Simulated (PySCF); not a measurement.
# C₄H₈GeOSi: a tour of settings

Aim: see how C₄H₈GeOSi (`CC(=O)[SiH2]C#[C][GeH3]`) answers to the choice of functional, basis, grid and SCF options.

The runs use PySCF 2.14.0, with density-fitted response routines of our own; the level of theory stands in each step. All values are computed, except where a source is named. Atoms are numbered from 0 throughout.

## 1. The molecule as given

15 atoms, charge 0, multiplicity 1; geometry from: GFN2-xTB.

Bonds of the start (Å): C0–C1 1.50, C1–O2 1.21, C1–Si3 1.93, Si3–C4 1.85, C4–C5 1.21, C5–Ge6 1.89, C0–H7 1.09, C0–H8 1.09, C0–H9 1.09, Si3–H10 1.47, Si3–H11 1.46, Ge6–H12 1.49, Ge6–H13 1.49, Ge6–H14 1.49.

## 2. Nuclear shieldings: PBE0/pcSseg-1

What the job is given:

```
{"job": {"kind": "nmr", "xc": "PBE0", "basis": "pcSseg-1"}, "charge": 0, "multiplicity": 1}
C     -2.193847     0.298886    -0.598340
C     -2.211171     0.422289     0.901058
O     -3.091201     1.004215     1.493203
Si    -0.779502    -0.421310     1.887415
C      0.725495    -0.294511     0.816995
C      1.703977    -0.193386     0.108117
Ge     3.226322    -0.037721    -1.007911
H     -3.063654     0.777119    -1.043841
H     -2.167852    -0.755132    -0.868626
H     -1.281119     0.756803    -0.975730
H     -1.124659    -1.836656     2.058529
H     -0.588631     0.280592     3.153669
H      3.566022     1.404890    -1.169989
H      2.908331    -0.634404    -2.337556
H      4.367074    -0.763683    -0.381353
```

Method: GIAO PBE0/pcSseg-1 NMR shielding, non-relativistic, gas phase.

Run with:

```sh
OMP_NUM_THREADS=1 python probes_run.py task.json out
```

One launch serves the whole session: the jobs run in the order shown.

Output:

```text
coarse grid: 59504 points
cycle   1  E = -2597.7921901432  dE =  6.026e-02  |g| = 1.168e+00  |ddm| = 3.881e+00
cycle   2  E = -2597.3456612420  dE =  4.465e-01  |g| = 1.869e+00  |ddm| = 2.239e+00
cycle   3  E = -2597.9311402238  dE = -5.855e-01  |g| = 4.562e-01  |ddm| = 1.809e+00
cycle   4  E = -2597.9679082914  dE = -3.677e-02  |g| = 9.008e-02  |ddm| = 3.501e-01
cycle   5  E = -2597.9685216684  dE = -6.134e-04  |g| = 5.279e-02  |ddm| = 8.865e-02
cycle   6  E = -2597.9691939839  dE = -6.723e-04  |g| = 1.192e-02  |ddm| = 4.079e-02
cycle   7  E = -2597.9692273817  dE = -3.340e-05  |g| = 2.002e-03  |ddm| = 1.094e-02
cycle   8  E = -2597.9692281923  dE = -8.106e-07  |g| = 7.317e-04  |ddm| = 2.615e-03
final grid: 123984 points
cycle   9  E = -2597.9692171960  dE =  1.840e-07  |g| = 1.254e-03  |ddm| = 2.447e-03
cycle  10  E = -2597.9692162538  dE =  9.422e-07  |g| = 2.556e-03  |ddm| = 2.456e-03
cycle  11  E = -2597.9692175154  dE = -1.262e-06  |g| = 2.267e-04  |ddm| = 1.683e-03
cycle  12  E = -2597.9692175276  dE = -1.216e-08  |g| = 3.974e-05  |ddm| = 2.202e-04
cycle  13  E = -2597.9692175280  dE = -3.893e-10  |g| = 8.557e-06  |ddm| = 3.080e-05
converged SCF energy = -2597.9692175280

GIAO shielding tensors (ppm)
atom      isotropic    diamagn.    paramagn.     s11        s22        s33       span
  0 C      145.758     252.711    -106.954    114.537    136.259    186.478     71.941
  1 C      -53.995     254.320    -308.315   -145.047   -112.851     95.915    240.962
  2 O     -526.497     394.933    -921.430  -1404.063   -512.638    337.209   1741.272
  3 Si     439.888     882.476    -442.588    399.548    447.133    472.982     73.435
  4 C       70.450     264.588    -194.139    -32.818    -23.226    267.393    300.211
  5 C       71.031     274.615    -203.584    -25.981    -22.169    261.243    287.224
  6 Ge    1617.377    2754.670   -1137.293   1588.856   1592.071   1671.205     82.349
  7 H       29.524      29.550      -0.026     26.935     27.467     34.168      7.233
  8 H       29.104      31.766      -2.662     26.298     29.667     31.347      5.050
  9 H       28.414      33.873      -5.459     24.258     29.176     31.808      7.550
 10 H       27.229      29.067      -1.838     24.263     25.858     31.566      7.304
 11 H       27.546      28.965      -1.419     23.843     26.165     32.630      8.786
 12 H       27.743      28.168      -0.426     20.848     22.955     39.426     18.578
 13 H       27.715      28.522      -0.808     20.812     23.087     39.245     18.432
 14 H       27.741      27.457       0.284     20.838     22.843     39.541     18.703
```

Wall time 38 s (1 thread of Arm Neoverse V1, shared host); peak memory 0.9 GiB.

Shifts follow as δ = σ(reference) − σ, with reference shieldings (ppm) from runs at the same level and on the same kind of geometry: ¹H TMS 31.72, ¹³C TMS 186.9, ²⁹Si TMS 349.2, ¹⁷O H2O 336.1, ⁷³Ge GeMe4 1331. The references are single molecules in the gas phase, so shifts against H2O, NH3, PH3, H3PO4 or CFCl3 are not on the usual liquid scales and can be off by tens of ppm. Atoms listed in one row are averaged.

```csv
atoms,environment,σ (ppm),δ (ppm)
C1,carbonyl carbon,-54.0,240.9
C4,alkyne carbon,70.4,116.5
C5,alkyne carbon,71.0,115.9
C0,methyl carbon α to a carbonyl,145.8,41.2
"H10, H11",hydrogen on a silicon bonded to 2 C,27.39,4.33
"H12, H13, H14",hydrogen on a germanium bonded to C,27.73,3.98
"H7, H8, H9",hydrogen on a methyl carbon α to a carbonyl,29.01,2.70
O2,carbonyl oxygen,-526.5,862.6
Si3,"silicon bonded to 2 C, 2 H",439.9,-90.7
Ge6,"germanium bonded to C, 3 H",1617,-286
```

The run also stored atomic charges by several schemes (e):

```csv
atoms,Mulliken,IAO,Hirshfeld,ESP fit
C0,-0.27,-0.48,-0.13,-0.44
C1,-0.05,0.16,0.09,0.51
O2,-0.34,-0.38,-0.22,-0.47
Si3,0.66,0.71,0.35,0.30
C4,-0.42,-0.33,-0.15,-0.18
C5,-0.25,-0.28,-0.14,-0.20
Ge6,0.36,0.53,0.34,0.35
```

Mayer bond orders: C0–C1 0.98, C1–O2 1.95, C1–Si3 0.82, Si3–C4 0.93, C4–C5 2.69, C5–Ge6 0.80.

The fields below are evaluated on a grid from the run's orbitals.

Frontier orbitals at PBE0/pcSseg-1, with the share of their density that lies nearest to each atom:

```csv
orbital,energy (eV),lies on
HOMO,-6.85,O2 51 %; C1 13 %; Si3 10 %
LUMO,-1.22,C1 36 %; O2 25 %; Si3 8 %
```

ELF in a plane through or near 8 of the atoms.

Ten even steps from ' ' (0.00) to '@' (1.00):
```
                                                        
                                                        
                                                        
                              --++++..                  
                            ..**@@%%==                  
        ..::..      ::--::..::++##%%==                  
      ::%%@@**    ::==++****==..--..::                  
      @@@@@@@@::..++##%%++**@@..##..==    ::            
    ..@@@@@@%%--==%%..**::..@@==::%%%%--====::          
      ++##**::**::@@..==%%**++::++%%..**##++--          
      ..::::++--==####**##++..  ::**::++++++--          
        ..::..::..--====--    ++++##@@--  ....          
          --****++..        %%@@@@--==**::              
          ::++##==          @@@@%%**@@@@@@..            
          ..----::          **%%====@@@@@@::            
                                  ..%%@@**              
                                                        
                                                        
                                                        
                                                        
```
The map spans 13.9 Å across and 10.4 Å up, centred on the molecule. Atoms in the plane (x, y in Å): C0 (1.9, -1.3), C1 (2.4, 0.0), Si3 (1.2, 1.5), C4 (-0.5, 0.9), C5 (-1.6, 0.5), Ge6 (-3.4, -0.2), H7 (2.6, -2.1), H9 (0.9, -1.6).

log10 of the density (e/Å³) in the same plane.

Ten even steps from ' ' (-4.0) to '@' (2.3):
```
                                                        
                              ........                  
                          ....::::::....                
                      ....::::--------::..              
          ..........::::::----==++====::..              
      ..::::::::::::----======++++++==--::..            
    ..::------------====++++++++##++==--::::..          
  ..::--==++++====++++**********%%**++====----..        
  ..::==++****++++**##**####**++++****++++====::        
  ..::--==++**%%****##******++++++********++==::..      
  ..::--==++##@@##****++++++====++**##**++++==::..      
    ..::--++******++======--==++++****++====--::        
    ..::--==++++++==--------==****##**++==--::          
      ..::--======--::::::--==++********==--..          
      ..::::------::......::--====++**++==--..          
        ....::::::..      ..::------====--::..          
                              ..::::::::::..            
                                    ..                  
                                                        
                                                        
```
The map spans 13.9 Å across and 10.4 Å up, centred on the molecule. Atoms in the plane (x, y in Å): C0 (1.9, -1.3), C1 (2.4, 0.0), Si3 (1.2, 1.5), C4 (-0.5, 0.9), C5 (-1.6, 0.5), Ge6 (-3.4, -0.2), H7 (2.6, -2.1), H9 (0.9, -1.6).

On the surface of density 0.002 e/bohr³ the electrostatic potential runs from -1.55 V near O2 to 1.22 V near H12.

## 3. Excited states and response: PBE0/def2-SVPD

Same as in step 2 but for these lines:

```diff
@@ -1,2 +1,2 @@
-{"job": {"kind": "nmr", "xc": "PBE0", "basis": "pcSseg-1"}, "charge": 0, "multiplicity": 1}
+{"job": {"kind": "uv", "xc": "PBE0", "basis": "def2-SVPD", "nstates": 6, "ntriplets": 2}, "charge": 0, "multiplicity": 1}
 C     -2.193847     0.298886    -0.598340
```

Level: TDDFT PBE0/def2-SVPD, vertical, gas phase, core orbitals frozen in the response.

Output:

```text
coarse grid: 59504 points
cycle   1  E = -2597.5690219188  dE =  8.282e-02  |g| = 8.539e-01  |ddm| = 6.292e+00
cycle   2  E = -2597.1361775725  dE =  4.328e-01  |g| = 1.686e+00  |ddm| = 3.248e+00
cycle   3  E = -2597.7002358012  dE = -5.641e-01  |g| = 2.617e-01  |ddm| = 2.270e+00
cycle   4  E = -2597.7134143673  dE = -1.318e-02  |g| = 6.938e-02  |ddm| = 4.064e-01
cycle   5  E = -2597.7138888311  dE = -4.745e-04  |g| = 4.754e-02  |ddm| = 1.602e-01
cycle   6  E = -2597.7144570982  dE = -5.683e-04  |g| = 6.978e-03  |ddm| = 8.144e-02
cycle   7  E = -2597.7144690938  dE = -1.200e-05  |g| = 1.779e-03  |ddm| = 1.724e-02
cycle   8  E = -2597.7144698821  dE = -7.883e-07  |g| = 6.061e-04  |ddm| = 4.100e-03
final grid: 123984 points
cycle   9  E = -2597.7144431641  dE =  8.112e-08  |g| = 9.634e-04  |ddm| = 7.896e-03
cycle  10  E = -2597.7144426306  dE =  5.336e-07  |g| = 1.904e-03  |ddm| = 2.666e-03
cycle  11  E = -2597.7144433599  dE = -7.294e-07  |g| = 1.996e-04  |ddm| = 1.743e-03
cycle  12  E = -2597.7144433698  dE = -9.856e-09  |g| = 2.824e-05  |ddm| = 3.209e-04
cycle  13  E = -2597.7144433700  dE = -1.714e-10  |g| = 1.077e-05  |ddm| = 5.838e-05
converged SCF energy = -2597.7144433700

Static polarisability (au): isotropic 109.256, principal 82.416 98.014 147.336

Singlet excitations
state   eV       nm        f      main configurations
  1   3.5027    354.0   0.00284   H->L 0.92
  2   5.2467    236.3   0.01685   H->L+1 0.58, H->L+2 0.31
  3   5.4235    228.6   0.10264   H->L+2 0.51, H->L+1 0.34
  4   5.7020    217.4   0.00703   H-1->L 0.51, H-1->L+1 0.32
  5   5.9802    207.3   0.00967   H-2->L 0.52, H-1->L+1 0.28
  6   6.0364    205.4   0.02440   H-2->L+1 0.27, H-1->L 0.26, H-2->L 0.17

Triplet excitations (Tamm-Dancoff, eV): 2.8161 4.5661
```

Run time: 50 s. Hardware: 1 thread of Arm Neoverse V1, shared host; peak memory 0.97 GiB.

The orbitals next to the gap, with their largest atomic shares:

```csv
orbital,eV,atoms
HOMO−3,-10.22,"Si3 18 %, Ge6 14 %, O2 13 %"
HOMO−2,-8.54,"C4 38 %, C5 35 %, Ge6 7 %"
HOMO−1,-8.31,"C4 38 %, C5 37 %, Ge6 7 %"
HOMO,-6.92,"O2 49 %, C1 16 %, Si3 11 %"
LUMO,-1.36,"C1 33 %, O2 28 %, Si3 12 %"
LUMO+1,-0.64,"C4 26 %, C5 25 %, Si3 15 %"
LUMO+2,-0.41,"C4 24 %, C5 23 %, Ge6 13 %"
```

With each of the 6 states as a Gaussian band of 0.4 eV half-width at 1/e, the curve within the window shown has maxima at 354 nm (ε 110), 229 nm (ε 5,000) L/(mol cm). Beyond the last state computed it falls off for lack of states. The curve at chosen wavelengths:

nm, ε (L/mol/cm) and a bar:
```
      196        786 #####
      205       1839 ############
      214       3082 ###################
      224       4772 ##############################
      233       4773 ##############################
      242       3102 ###################
      251       1397 #########
      261        410 ###
      270        108 #
      279         24 
      288          7 
      298          8 
      307         19 
      316         37 
      325         62 
      335         89 #
      344        107 #
      353        115 #
      362        111 #
      372         97 #
      381         79 
      390         60 
      399         44 
      409         29 
      418         19 
      427         12
```

Leading natural transition orbitals of singlet state 3: the hole lies on O2 45 %; C1 13 %; C0, C5 about 9 % each; the particle on C4, C5 about 26 % each; H10 10 %; Si3 9 %.

Leading natural transition orbitals of singlet state 1: the hole lies on O2 58 %; C0, C1 about 11 % each; Si3 9 %; the particle on C1 47 %; O2 30 %.

Further results of this job:

```csv
property,computed
dipole moment (D),3.08
polarisability (Å³),16.19
HOMO–LUMO gap (eV),5.56
−ε(HOMO) (eV),6.92
```

## 4. NMR shieldings: PBE0/6-311G**

Same as in step 3 but for these lines:

```diff
@@ -1,2 +1,2 @@
-{"job": {"kind": "uv", "xc": "PBE0", "basis": "def2-SVPD", "nstates": 6, "ntriplets": 2}, "charge": 0, "multiplicity": 1}
+{"job": {"kind": "nmr", "xc": "PBE0", "basis": "6-311G**", "pop": true, "scf": {"level_shift": 0.2}}, "charge": 0, "multiplicity": 1}
 C     -2.193847     0.298886    -0.598340
```

With the program's defaults for keys left out, this is: GIAO PBE0/6-311G** NMR shielding, non-relativistic, gas phase.

Output:

```text
final grid: 123984 points
cycle   1  E = -2598.0336764667  dE = -1.155e+00  |g| = 1.730e+00  |ddm| = 3.179e+00
cycle   2  E = -2597.9183389681  dE =  1.153e-01  |g| = 1.564e+00  |ddm| = 1.854e+00
cycle   3  E = -2598.2383814476  dE = -3.200e-01  |g| = 2.110e-01  |ddm| = 1.160e+00
cycle   4  E = -2598.2445784853  dE = -6.197e-03  |g| = 8.491e-02  |ddm| = 1.720e-01
cycle   5  E = -2598.2454127160  dE = -8.342e-04  |g| = 2.533e-02  |ddm| = 5.958e-02
cycle   6  E = -2598.2455474487  dE = -1.347e-04  |g| = 6.218e-03  |ddm| = 2.041e-02
cycle   7  E = -2598.2455580572  dE = -1.061e-05  |g| = 1.443e-03  |ddm| = 6.867e-03
cycle   8  E = -2598.2455589808  dE = -9.236e-07  |g| = 8.261e-04  |ddm| = 3.240e-03
cycle   9  E = -2598.2455592272  dE = -2.464e-07  |g| = 3.617e-04  |ddm| = 1.475e-03
cycle  10  E = -2598.2455592904  dE = -6.317e-08  |g| = 1.379e-04  |ddm| = 7.364e-04
cycle  11  E = -2598.2455593037  dE = -1.325e-08  |g| = 5.746e-05  |ddm| = 3.779e-04
cycle  12  E = -2598.2455593065  dE = -2.819e-09  |g| = 2.292e-05  |ddm| = 1.558e-04
cycle  13  E = -2598.2455593072  dE = -6.789e-10  |g| = 9.531e-06  |ddm| = 7.933e-05
level shift removed, Fock matrix diagonalised once more
converged SCF energy = -2598.2455593072

GIAO shielding tensors (ppm)
atom      isotropic    diamagn.    paramagn.     s11        s22        s33       span
  0 C      149.838     251.705    -101.867    119.031    140.101    190.382     71.351
  1 C      -45.674     253.091    -298.765   -133.414   -104.337    100.729    234.143
  2 O     -510.718     388.898    -899.616  -1375.142   -503.225    346.213   1721.354
  3 Si     441.193     879.686    -438.494    401.630    447.918    474.029     72.398
  4 C       75.413     271.348    -195.934    -25.476    -16.074    267.790    293.265
  5 C       76.031     253.333    -177.302    -19.214    -15.277    262.584    281.798
  6 Ge    1622.245    2756.467   -1134.222   1592.684   1596.173   1677.878     85.194
  7 H       29.945      30.589      -0.645     27.549     27.897     34.388      6.839
  8 H       29.521      31.490      -1.968     26.894     30.077     31.593      4.699
  9 H       28.793      32.603      -3.811     24.757     29.509     32.112      7.355
 10 H       27.398      29.019      -1.620     24.538     26.063     31.594      7.056
 11 H       27.712      29.108      -1.396     24.072     26.354     32.710      8.637
 12 H       27.862      29.430      -1.569     20.989     23.003     39.594     18.605
 13 H       27.832      29.662      -1.830     20.956     23.143     39.397     18.441
 14 H       27.856      29.010      -1.154     20.981     22.893     39.694     18.713
```

Wall time 36 s (1 thread of Arm Neoverse V1, shared host); peak memory 0.85 GiB.

In short: δ C1 236.1, C4 115.0, C5 114.4, C0 40.5, H10 4.53, H12 4.23 ppm (means over like atoms).

(Part 1 of 2 ends here.)
